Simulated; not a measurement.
**PaH (rocksalt): the equilibrium volume**

Aim: the volume at which the pressure of PaH (rocksalt) vanishes. The cell was built by placing the elements on the sites of a structure type; the runs don't test whether it is the stable form.

Method: DFT r²SCAN, scalar-relativistic, plane waves, PAW (the target; the first runs use scalar-relativistic PBE).

2 further runs of the same task are left out: 1 that didn't finish, 1 set aside as unsound or not needed.

**1. The structure to begin with**

It takes space group Fm-3m (No. 225, cubic). Conventional cell: a = 5.320 Å, b = 5.320 Å, c = 5.320 Å, α = 90.00°, β = 90.00°, γ = 90.00°. Pa (site symmetry m-3m) is surrounded by 6 H at 2.66 Å. H (site symmetry m-3m) is surrounded by 6 Pa at 2.66 Å.

Coordinates:

```
CELL_PARAMETERS angstrom
0.00000 2.65976 2.65976
2.65976 0.00000 2.65976
2.65976 2.65976 0.00000
ATOMIC_POSITIONS crystal
Pa 0.50000 0.50000 0.50000
H 0.00000 0.00000 0.00000
```

Starting moments: Pa 2.00 μB.

**2. At the starting volume (PBE, 6×6×6 mesh)**

File input.yaml:

```yaml
crystal:
  lattice:
    - [0.0, 2.6597599045, 2.6597599045]
    - [2.6597599045, 0.0, 2.6597599045]
    - [2.6597599045, 2.6597599045, 0.0]
  atoms:
    - { symbol: Pa, position: [0.5, 0.5, 0.5], spin: 2.0 }
    - { symbol: H, position: [0.0, 0.0, 0.0] }
basis:
  ecutwfc: 420
  ecutrho_ratio: 4
kpoints:
  mp_grid: { grid: [6, 6, 6] }
hamiltonian:
  xc: pbe
scf:
  occupations: { method: gaussian, width: 0.05 }
output:
  forces: true
  stress: true
  eigenvalues: true
  populations: true
magnetization:
  spin_polarized: true
```

On the command line:

```sh
$ dft run input.yaml --threads 2 --pin off --max-ram 3072MiB --backend cpu --events-out ev --progress --plain --runs-dir out
```

Output (excerpt; [...] marks lines left out):

```text
Warning: RAYON_NUM_THREADS=2 ignored (pool sized by the plan → 2); use --threads N
Pa: projections on atomic orbitals take those of the free atom [Xe 4f14 5d10] 5f2 6s2 6p6 6d1 7s2, of charge +0.00 (hamiltonian.pseudopotentials.projection_atoms); the dataset's partial waves leave at most 6.5e-5 of an orbital's norm unspanned inside its sphere
band count auto-derived: 17 (N_el = 14.0; filled up to band 7; 12 by the electrons, moments and atoms)
[...]
Pseudopotentials: kind: paw
Pseudopotential: Pa, paw, valence charge 13, recommended cutoff 420 eV (normal), Pa.paw
Pseudopotential: H, paw, valence charge 1, recommended cutoff 420 eV (normal), H.paw
Functional definition: PBE
[...]
Crystal: 2 atoms, lattice volume = 37.632 Å³
Basis set: ecut = 420 eV, 725 PW (Γ), exchange–correlation on 54×54×54 points (8 copies of the dense FFT grid, shifted against one another)
Bands: 17, of which v1, the nominal top of the filled ones, is band 7 counted from 1 (6 counted from 0)
Symmetry: 48 space group operations
Space group: Fm-3m (ITA 225), of the structure as read, at distance tolerance 3.4e-5 Å
Magnetic group: BNS 225.116 (UNI 1618), of the structure as read, at distance tolerance 3.4e-5 Å
k-points: 16 of 216
[...]
Starting moments: Σ|m| = 2 μB on 1 of 2 sites
[...]
SCF iter   1: F=—  HF=-13663.587281 eV  |F-HF|=—  |Δ(HF+E_count)|=         —  Δρ=4.39e-2 (↑4.39e-2 ↓2.40e-2)  dr2=9.20e-1  dr2_m=2.82e-1  M=1.079 μB ∫|m|=1.093 μB  β_m=0.30  ethr=3.10e-3  ⟨swp⟩=6.0  Hψ=2605  notcnv=0
[...]
SCF iter  11: F=-13663.372053 eV  HF=-13663.372053 eV  |F-HF|=6.37e-11  |Δ(HF+E_count)|=   3.35e-8  Δρ=4.96e-7 (↑4.96e-7 ↓3.48e-7)  dr2=1.83e-10  dr2_m=2.65e-11  M=0.248 μB ∫|m|=0.253 μB  ethr=5.91e-11  ⟨swp⟩=7.1  Hψ=2188  notcnv=0
[...]
SCF converged after 11 iterations
Magnetization: 0.2482 μB (7.1241 up, 6.8759 down)
Absolute magnetization: 0.2525 μB (∫|ρ↑−ρ↓|, with the PAW one-centre terms)
Spin contamination: 0.0007 ħ² per cell (⟨S²⟩ above its minimum at these occupations)
Per-site moments (μB) at R_I (Å): [(0.16973183790036, 1.09715096060625), (0.0037378026526538426, 1.09715096060625)]
Free energy (F): -13663.372053 eV
[...]
E sigma→0 (E₀):  -13663.370161 eV
Entropy (-TS):   -0.003783 eV (-1.891 meV/atom)
Fermi energy:    13.570376 eV
[...]
--- Forces (eV/Å), atoms counted from 1 ---
  atom   1  Pa     0.00000000    -0.00000000    -0.00000000
  atom   2  H     -0.00000000     0.00000000    -0.00000000
[...]
--- Stress (GPa, compression-positive) ---
      -15.251152       0.000000      -0.000000
        0.000000     -15.251152       0.000000
       -0.000000       0.000000     -15.251152
  P = ⅓ Tr σ = -15.2512 GPa (-152.512 kbar)
--- Band table (eV; the first three rows and the last of 32) ---
  k-point 0 ↑: bands = ["-28.8819", "-4.7225", "-4.7225", "-4.7225", "6.3167", "13.1922", "13.6564", "13.6564", "13.6564", "14.4706", "14.4706", "14.4706", "14.7015", "14.7015", "14.7015", "17.0009", "17.0009"]
[...]
--- Löwdin populations: 2 sites ---
  site symbol       q [e]    m [muB]
     0     Pa     12.9653     0.2519
     1      H      1.0155    -0.0041
  spilling = 0.001374 (of n_electrons = 14.000000)
```

Wall time 1.9 s (2 threads of Arm Neoverse V1, shared host); peak memory 0.34 GiB.

This gives: volume 18.816 Å³/atom, pressure -15.25 GPa, no gap, moments in the atoms' spheres Pa 0.17 μB.

**3. Volume 17.875 Å³/atom (PBE, 6×6×6 mesh)**

File input.yaml:

```yaml
crystal:
  lattice:
    - [0.0, 2.6146705175, 2.6146705175]
    - [2.6146705175, 0.0, 2.6146705175]
    - [2.6146705175, 2.6146705175, 0.0]
  atoms:
    - { symbol: Pa, position: [0.5, 0.5, 0.5], spin: 0.19 }
    - { symbol: H, position: [0.0, 0.0, 0.0] }
basis:
  ecutwfc: 420
  ecutrho_ratio: 4
kpoints:
  mp_grid: { grid: [6, 6, 6] }
hamiltonian:
  xc: pbe
scf:
  occupations: { method: gaussian, width: 0.05 }
output:
  forces: true
  stress: true
  eigenvalues: true
  populations: true
magnetization:
  spin_polarized: true
```

On the command line:

```sh
$ dft run input.yaml --threads 2 --pin off --max-ram 3072MiB --backend cpu --events-out ev --progress --plain --runs-dir out
```

Output (excerpt; [...] marks lines left out):

```text
Warning: where an SCF of this run starts from atoms to list the orders of its open shells, Pa (site 0, from 0) starts with 1.24 μB on its 5f shell, in the place of the 0.19 μB that the deck gives it: an open f shell starts with all that it can hold by Hund's first rule. To start from [...]
Warning: RAYON_NUM_THREADS=2 ignored (pool sized by the plan → 2); use --threads N
Pa: projections on atomic orbitals take those of the free atom [Xe 4f14 5d10] 5f2 6s2 6p6 6d1 7s2, of charge +0.00 (hamiltonian.pseudopotentials.projection_atoms); the dataset's partial waves leave at most 6.5e-5 of an orbital's norm unspanned inside its sphere
band count auto-derived: 17 (N_el = 14.0; filled up to band 7; 12 by the electrons, moments and atoms)
[...]
Pseudopotentials: kind: paw
Pseudopotential: Pa, paw, valence charge 13, recommended cutoff 420 eV (normal), Pa.paw
Pseudopotential: H, paw, valence charge 1, recommended cutoff 420 eV (normal), H.paw
Functional definition: PBE
[...]
Crystal: 2 atoms, lattice volume = 35.750 Å³
[...]
Spin contamination: 0.0003 ħ² per cell (⟨S²⟩ above its minimum at these occupations)
Per-site moments (μB) at R_I (Å): [(0.16598702533462464, 1.07855158846875), (0.004665376829823338, 1.07855158846875)]
Free energy (F): -13663.538384 eV
[...]
E sigma→0 (E₀):  -13663.536280 eV
Entropy (-TS):   -0.004207 eV (-2.104 meV/atom)
Fermi energy:    14.423297 eV
[...]
--- Forces (eV/Å), atoms counted from 1 ---
  atom   1  Pa     0.00000000    -0.00000000    -0.00000000
  atom   2  H     -0.00000000     0.00000000     0.00000000
[...]
--- Stress (GPa, compression-positive) ---
      -12.968102      -0.000000       0.000000
       -0.000000     -12.968102      -0.000000
       -0.000000       0.000000     -12.968102
  P = ⅓ Tr σ = -12.9681 GPa (-129.681 kbar)
--- Band table (eV; the first three rows and the last of 32) ---
  k-point 0 ↑: bands = ["-27.9858", "-3.7462", "-3.7462", "-3.7462", "6.9459", "13.9821", "14.5034", "14.5034", "14.5034", "15.2962", "15.2962", "15.2962", "15.6685", "15.6685", "15.6685", "17.9951", "17.9951"]
[...]
--- Löwdin populations: 2 sites ---
  site symbol       q [e]    m [muB]
     0     Pa     12.9807     0.2540
     1      H      1.0008    -0.0040
  spilling = 0.001319 (of n_electrons = 14.000000)
```

Wall time 1.9 s (2 threads of Arm Neoverse V1, shared host); peak memory 0.33 GiB.

Result: volume 17.875 Å³/atom, pressure -12.97 GPa, metallic, moments in the atoms' spheres Pa 0.17 μB.

**4. Stepping to 16.981 Å³/atom (PBE, 6×6×6 mesh)**

File input.yaml:

```yaml
crystal:
  lattice:
    - [0.0, 2.5703455051, 2.5703455051]
    - [2.5703455051, 0.0, 2.5703455051]
    - [2.5703455051, 2.5703455051, 0.0]
  atoms:
    - { symbol: Pa, position: [0.5, 0.5, 0.5], spin: 0.18 }
    - { symbol: H, position: [0.0, 0.0, 0.0] }
basis:
  ecutwfc: 420
  ecutrho_ratio: 4
kpoints:
  mp_grid: { grid: [6, 6, 6] }
hamiltonian:
  xc: pbe
scf:
  occupations: { method: gaussian, width: 0.05 }
output:
  forces: true
  stress: true
  eigenvalues: true
  populations: true
magnetization:
  spin_polarized: true
```

On the command line:

```sh
$ dft run input.yaml --threads 2 --pin off --max-ram 3072MiB --backend cpu --events-out ev --progress --plain --runs-dir out
```

Output (excerpt; [...] marks lines left out):

```text
Warning: where an SCF of this run starts from atoms to list the orders of its open shells, Pa (site 0, from 0) starts with 1.24 μB on its 5f shell, in the place of the 0.18 μB that the deck gives it: an open f shell starts with all that it can hold by Hund's first rule. To start from [...]
Warning: RAYON_NUM_THREADS=2 ignored (pool sized by the plan → 2); use --threads N
Pa: projections on atomic orbitals take those of the free atom [Xe 4f14 5d10] 5f2 6s2 6p6 6d1 7s2, of charge +0.00 (hamiltonian.pseudopotentials.projection_atoms); the dataset's partial waves leave at most 6.5e-5 of an orbital's norm unspanned inside its sphere
band count auto-derived: 17 (N_el = 14.0; filled up to band 7; 12 by the electrons, moments and atoms)
[...]
Pseudopotentials: kind: paw
Pseudopotential: Pa, paw, valence charge 13, recommended cutoff 420 eV (normal), Pa.paw
Pseudopotential: H, paw, valence charge 1, recommended cutoff 420 eV (normal), H.paw
Functional definition: PBE
[...]
Crystal: 2 atoms, lattice volume = 33.963 Å³
[...]
Spin contamination: 0.0002 ħ² per cell (⟨S²⟩ above its minimum at these occupations)
Per-site moments (μB) at R_I (Å): [(0.15293409551514253, 1.0602675208537502), (0.005814193849175034, 1.0602675208537502)]
Free energy (F): -13663.668077 eV
[...]
E sigma→0 (E₀):  -13663.665652 eV
Entropy (-TS):   -0.004851 eV (-2.425 meV/atom)
Fermi energy:    15.315238 eV
[...]
--- Forces (eV/Å), atoms counted from 1 ---
  atom   1  Pa     0.00000000    -0.00000000    -0.00000000
  atom   2  H     -0.00000000    -0.00000000     0.00000000
[...]
--- Stress (GPa, compression-positive) ---
      -10.179221       0.000000       0.000000
        0.000000     -10.179221      -0.000000
        0.000000      -0.000000     -10.179221
  P = ⅓ Tr σ = -10.1792 GPa (-101.792 kbar)
--- Band table (eV; the first three rows and the last of 32) ---
  k-point 0 ↑: bands = ["-27.0468", "-2.7159", "-2.7159", "-2.7159", "7.6185", "14.8072", "15.3906", "15.3906", "15.3906", "16.1618", "16.1618", "16.1618", "16.6951", "16.6951", "16.6951", "19.0382", "19.0382"]
[...]
--- Löwdin populations: 2 sites ---
  site symbol       q [e]    m [muB]
     0     Pa     12.9959     0.2434
     1      H      0.9860    -0.0036
  spilling = 0.001299 (of n_electrons = 14.000000)
```

It took 1.8 s on 2 threads of Arm Neoverse V1, shared host; peak memory 0.33 GiB.

This gives: volume 16.981 Å³/atom, pressure -10.18 GPa, a metal on this mesh, moments in the atoms' spheres Pa 0.15 μB.

**5. Volume 16.132 Å³/atom (PBE, 6×6×6 mesh)**

File input.yaml:

```yaml
crystal:
  lattice:
    - [0.0, 2.5267719093, 2.5267719093]
    - [2.5267719093, 0.0, 2.5267719093]
    - [2.5267719093, 2.5267719093, 0.0]
  atoms:
    - { symbol: Pa, position: [0.5, 0.5, 0.5], spin: 0.17 }
    - { symbol: H, position: [0.0, 0.0, 0.0] }
basis:
  ecutwfc: 420
  ecutrho_ratio: 4
kpoints:
  mp_grid: { grid: [6, 6, 6] }
hamiltonian:
  xc: pbe
scf:
  occupations: { method: gaussian, width: 0.05 }
output:
  forces: true
  stress: true
  eigenvalues: true
  populations: true
magnetization:
  spin_polarized: true
```

On the command line:

```sh
$ dft run input.yaml --threads 2 --pin off --max-ram 3072MiB --backend cpu --events-out ev --progress --plain --runs-dir out
```

Output (excerpt; [...] marks lines left out):

```text
Warning: where an SCF of this run starts from atoms to list the orders of its open shells, Pa (site 0, from 0) starts with 1.24 μB on its 5f shell, in the place of the 0.17 μB that the deck gives it: an open f shell starts with all that it can hold by Hund's first rule. To start from [...]
Warning: RAYON_NUM_THREADS=2 ignored (pool sized by the plan → 2); use --threads N
Pa: projections on atomic orbitals take those of the free atom [Xe 4f14 5d10] 5f2 6s2 6p6 6d1 7s2, of charge +0.00 (hamiltonian.pseudopotentials.projection_atoms); the dataset's partial waves leave at most 6.5e-5 of an orbital's norm unspanned inside its sphere
band count auto-derived: 17 (N_el = 14.0; filled up to band 7; 12 by the electrons, moments and atoms)
[...]
Pseudopotentials: kind: paw
Pseudopotential: Pa, paw, valence charge 13, recommended cutoff 420 eV (normal), Pa.paw
Pseudopotential: H, paw, valence charge 1, recommended cutoff 420 eV (normal), H.paw
Functional definition: PBE
[...]
Crystal: 2 atoms, lattice volume = 32.265 Å³
Basis set: ecut = 420 eV, 609 PW (Γ), exchange–correlation on 48×48×48 points (8 copies of the dense FFT grid, shifted against one another)
[...]
WARN: the starting moments were not kept: the SCF closed with an absolute magnetisation of 6.5e-6 μB, where they sum to 0.17 μB in size (1 site). That is at most 0.1 of that sum. Measured as dr2_m measures the in/out step, that magnetisation stands 1.1e-11 eV from none, at or under the [...]
SCF converged after 16 iterations
Magnetization: 0.0000 μB (7.0000 up, 7.0000 down)
Absolute magnetization: 0.0000 μB (∫|ρ↑−ρ↓|, with the PAW one-centre terms)
Spin contamination: 0.0000 ħ² per cell (⟨S²⟩ above its minimum at these occupations)
Per-site moments (μB) at R_I (Å): [(4.078862124194373e-6, 1.04229341258625), (1.3835968945711222e-7, 1.04229341258625)]
Free energy (F): -13663.759489 eV
[...]
E sigma→0 (E₀):  -13663.756857 eV
Entropy (-TS):   -0.005265 eV (-2.632 meV/atom)
Fermi energy:    16.249810 eV
[...]
--- Forces (eV/Å), atoms counted from 1 ---
  atom   1  Pa     0.00000000    -0.00000000     0.00000000
  atom   2  H     -0.00000000     0.00000000    -0.00000000
[...]
--- Stress (GPa, compression-positive) ---
       -6.997787       0.000000      -0.000000
       -0.000000      -6.997787      -0.000000
       -0.000000       0.000000      -6.997787
  P = ⅓ Tr σ = -6.9978 GPa (-69.978 kbar)
--- Band table (eV; the first three rows and the last of 32) ---
  k-point 0 ↑: bands = ["-26.0188", "-1.5880", "-1.5880", "-1.5880", "8.3623", "15.7019", "16.3654", "16.3654", "16.3654", "17.1072", "17.1072", "17.1072", "17.8277", "17.8277", "17.8277", "20.1723", "20.1723"]
[...]
--- Löwdin populations: 2 sites ---
  site symbol       q [e]    m [muB]
     0     Pa     13.0108     0.0000
     1      H      0.9707    -0.0000
  spilling = 0.001319 (of n_electrons = 14.000000)
```

Wall time 2 s (2 threads of Arm Neoverse V1, shared host); peak memory 0.33 GiB.

Read off: volume 16.132 Å³/atom, pressure -7.00 GPa, metallic, no moment left.

**6. Stepping to 15.326 Å³/atom (PBE, 6×6×6 mesh)**

File input.yaml:

```yaml
crystal:
  lattice:
    - [0.0, 2.4839369917, 2.4839369917]
    - [2.4839369917, 0.0, 2.4839369917]
    - [2.4839369917, 2.4839369917, 0.0]
  atoms:
    - { symbol: Pa, position: [0.5, 0.5, 0.5], spin: 0.05 }
    - { symbol: H, position: [0.0, 0.0, 0.0] }
basis:
  ecutwfc: 420
  ecutrho_ratio: 4
kpoints:
  mp_grid: { grid: [6, 6, 6] }
hamiltonian:
  xc: pbe
scf:
  occupations: { method: gaussian, width: 0.05 }
output:
  forces: true
  stress: true
  eigenvalues: true
  populations: true
magnetization:
  spin_polarized: true
```

On the command line:

```sh
$ dft run input.yaml --threads 2 --pin off --max-ram 3072MiB --backend cpu --events-out ev --progress --plain --runs-dir out
```

Output (excerpt; [...] marks lines left out):

```text
Warning: where an SCF of this run starts from atoms to list the orders of its open shells, Pa (site 0, from 0) starts with 1.24 μB on its 5f shell, in the place of the 0.05 μB that the deck gives it: an open f shell starts with all that it can hold by Hund's first rule. To start from [...]
Warning: RAYON_NUM_THREADS=2 ignored (pool sized by the plan → 2); use --threads N
Pa: projections on atomic orbitals take those of the free atom [Xe 4f14 5d10] 5f2 6s2 6p6 6d1 7s2, of charge +0.00 (hamiltonian.pseudopotentials.projection_atoms); the dataset's partial waves leave at most 6.5e-5 of an orbital's norm unspanned inside its sphere
band count auto-derived: 17 (N_el = 14.0; filled up to band 7; 12 by the electrons, moments and atoms)
[...]
Pseudopotentials: kind: paw
Pseudopotential: Pa, paw, valence charge 13, recommended cutoff 420 eV (normal), Pa.paw
Pseudopotential: H, paw, valence charge 1, recommended cutoff 420 eV (normal), H.paw
Functional definition: PBE
[...]
Crystal: 2 atoms, lattice volume = 30.651 Å³
Basis set: ecut = 420 eV, 609 PW (Γ), exchange–correlation on 48×48×48 points (8 copies of the dense FFT grid, shifted against one another)
[...]
WARN: the starting moments were not kept: the SCF closed with an absolute magnetisation of 4.7e-6 μB, where they sum to 0.05 μB in size (1 site). That is at most 0.1 of that sum. Measured as dr2_m measures the in/out step, that magnetisation stands 5.8e-12 eV from none, at or under the [...]
SCF converged after 16 iterations
Magnetization: -0.0000 μB (7.0000 up, 7.0000 down)
Absolute magnetization: 0.0000 μB (∫|ρ↑−ρ↓|, with the PAW one-centre terms)
Spin contamination: 0.0000 ħ² per cell (⟨S²⟩ above its minimum at these occupations)
Per-site moments (μB) at R_I (Å): [(-2.7748331309463423e-6, 1.02462400907625), (-2.498706053199401e-7, 1.02462400907625)]
Free energy (F): -13663.809740 eV
[...]
E sigma→0 (E₀):  -13663.807273 eV
Entropy (-TS):   -0.004935 eV (-2.467 meV/atom)
Fermi energy:    17.232345 eV
[...]
--- Forces (eV/Å), atoms counted from 1 ---
  atom   1  Pa     0.00000000     0.00000000     0.00000000
  atom   2  H     -0.00000000     0.00000000     0.00000000
[...]
--- Stress (GPa, compression-positive) ---
       -2.839347       0.000000       0.000000
        0.000000      -2.839347       0.000000
        0.000000       0.000000      -2.839347
  P = ⅓ Tr σ = -2.8393 GPa (-28.393 kbar)
--- Band table (eV; the first three rows and the last of 32) ---
  k-point 0 ↑: bands = ["-25.0213", "-0.4640", "-0.4640", "-0.4640", "9.1330", "16.5775", "17.3199", "17.3199", "17.3199", "18.0447", "18.0447", "18.0447", "18.9408", "18.9408", "18.9408", "21.3111", "21.3111"]
[...]
--- Löwdin populations: 2 sites ---
  site symbol       q [e]    m [muB]
     0     Pa     13.0262    -0.0000
     1      H      0.9543     0.0000
  spilling = 0.001393 (of n_electrons = 14.000000)
```

Wall time 1.9 s (2 threads of Arm Neoverse V1, shared host); peak memory 0.33 GiB.

This gives: volume 15.326 Å³/atom, pressure -2.84 GPa, metallic, no moment left.

**7. Volume 14.884 Å³/atom (PBE, 6×6×6 mesh)**

Changes to input.yaml since step 6:

```diff
@@ -2,5 +2,5 @@
   lattice:
-    - [0.0, 2.4839369917, 2.4839369917]
-    - [2.4839369917, 0.0, 2.4839369917]
-    - [2.4839369917, 2.4839369917, 0.0]
+    - [0.0, 2.4598275348, 2.4598275348]
+    - [2.4598275348, 0.0, 2.4598275348]
+    - [2.4598275348, 2.4598275348, 0.0]
   atoms:
```

On the command line:

```sh
$ dft run input.yaml --threads 2 --pin off --max-ram 3072MiB --backend cpu --events-out ev --progress --plain --runs-dir out
```

Output (excerpt; [...] marks lines left out):

```text
Warning: where an SCF of this run starts from atoms to list the orders of its open shells, Pa (site 0, from 0) starts with 1.24 μB on its 5f shell, in the place of the 0.05 μB that the deck gives it: an open f shell starts with all that it can hold by Hund's first rule. To start from [...]
Warning: RAYON_NUM_THREADS=2 ignored (pool sized by the plan → 2); use --threads N
Pa: projections on atomic orbitals take those of the free atom [Xe 4f14 5d10] 5f2 6s2 6p6 6d1 7s2, of charge +0.00 (hamiltonian.pseudopotentials.projection_atoms); the dataset's partial waves leave at most 6.5e-5 of an orbital's norm unspanned inside its sphere
band count auto-derived: 17 (N_el = 14.0; filled up to band 7; 12 by the electrons, moments and atoms)
[...]
Pseudopotentials: kind: paw
Pseudopotential: Pa, paw, valence charge 13, recommended cutoff 420 eV (normal), Pa.paw
Pseudopotential: H, paw, valence charge 1, recommended cutoff 420 eV (normal), H.paw
Functional definition: PBE
[...]
Crystal: 2 atoms, lattice volume = 29.768 Å³
Basis set: ecut = 420 eV, 561 PW (Γ), exchange–correlation on 48×48×48 points (8 copies of the dense FFT grid, shifted against one another)
[...]
WARN: the starting moments were not kept: the SCF closed with an absolute magnetisation of 8.1e-6 μB, where they sum to 0.05 μB in size (1 site). That is at most 0.1 of that sum. Measured as dr2_m measures the in/out step, that magnetisation stands 1.8e-11 eV from none, at or under the [...]
SCF converged after 17 iterations
Magnetization: 0.0000 μB (7.0000 up, 7.0000 down)
Absolute magnetization: 0.0000 μB (∫|ρ↑−ρ↓|, with the PAW one-centre terms)
Spin contamination: 0.0000 ħ² per cell (⟨S²⟩ above its minimum at these occupations)
Per-site moments (μB) at R_I (Å): [(4.924081004032547e-6, 1.0146788581050001), (5.557002944429014e-7, 1.0146788581050001)]
Free energy (F): -13663.818312 eV
[...]
E sigma→0 (E₀):  -13663.815805 eV
Entropy (-TS):   -0.005014 eV (-2.507 meV/atom)
Fermi energy:    17.800660 eV
[...]
--- Forces (eV/Å), atoms counted from 1 ---
  atom   1  Pa     0.00000000    -0.00000000    -0.00000000
  atom   2  H     -0.00000000     0.00000000    -0.00000000
[...]
--- Stress (GPa, compression-positive) ---
       -0.206894       0.000000      -0.000000
       -0.000000      -0.206894       0.000000
        0.000000       0.000000      -0.206894
  P = ⅓ Tr σ = -0.2069 GPa (-2.069 kbar)
--- Band table (eV; the first three rows and the last of 32) ---
  k-point 0 ↑: bands = ["-24.4419", "0.1981", "0.1981", "0.1981", "9.5978", "17.0849", "17.8771", "17.8771", "17.8771", "18.5965", "18.5965", "18.5965", "19.5945", "19.5945", "19.5945", "21.9832", "21.9832"]
[...]
--- Löwdin populations: 2 sites ---
  site symbol       q [e]    m [muB]
     0     Pa     13.0354     0.0000
     1      H      0.9442    -0.0000
  spilling = 0.001456 (of n_electrons = 14.000000)
```

Run time: 2 s. Hardware: 2 threads of Arm Neoverse V1, shared host; peak memory 0.32 GiB.

In short: volume 14.884 Å³/atom, pressure -0.21 GPa, a metal on this mesh, no moment left.

(Continued in part 2 of 2.)
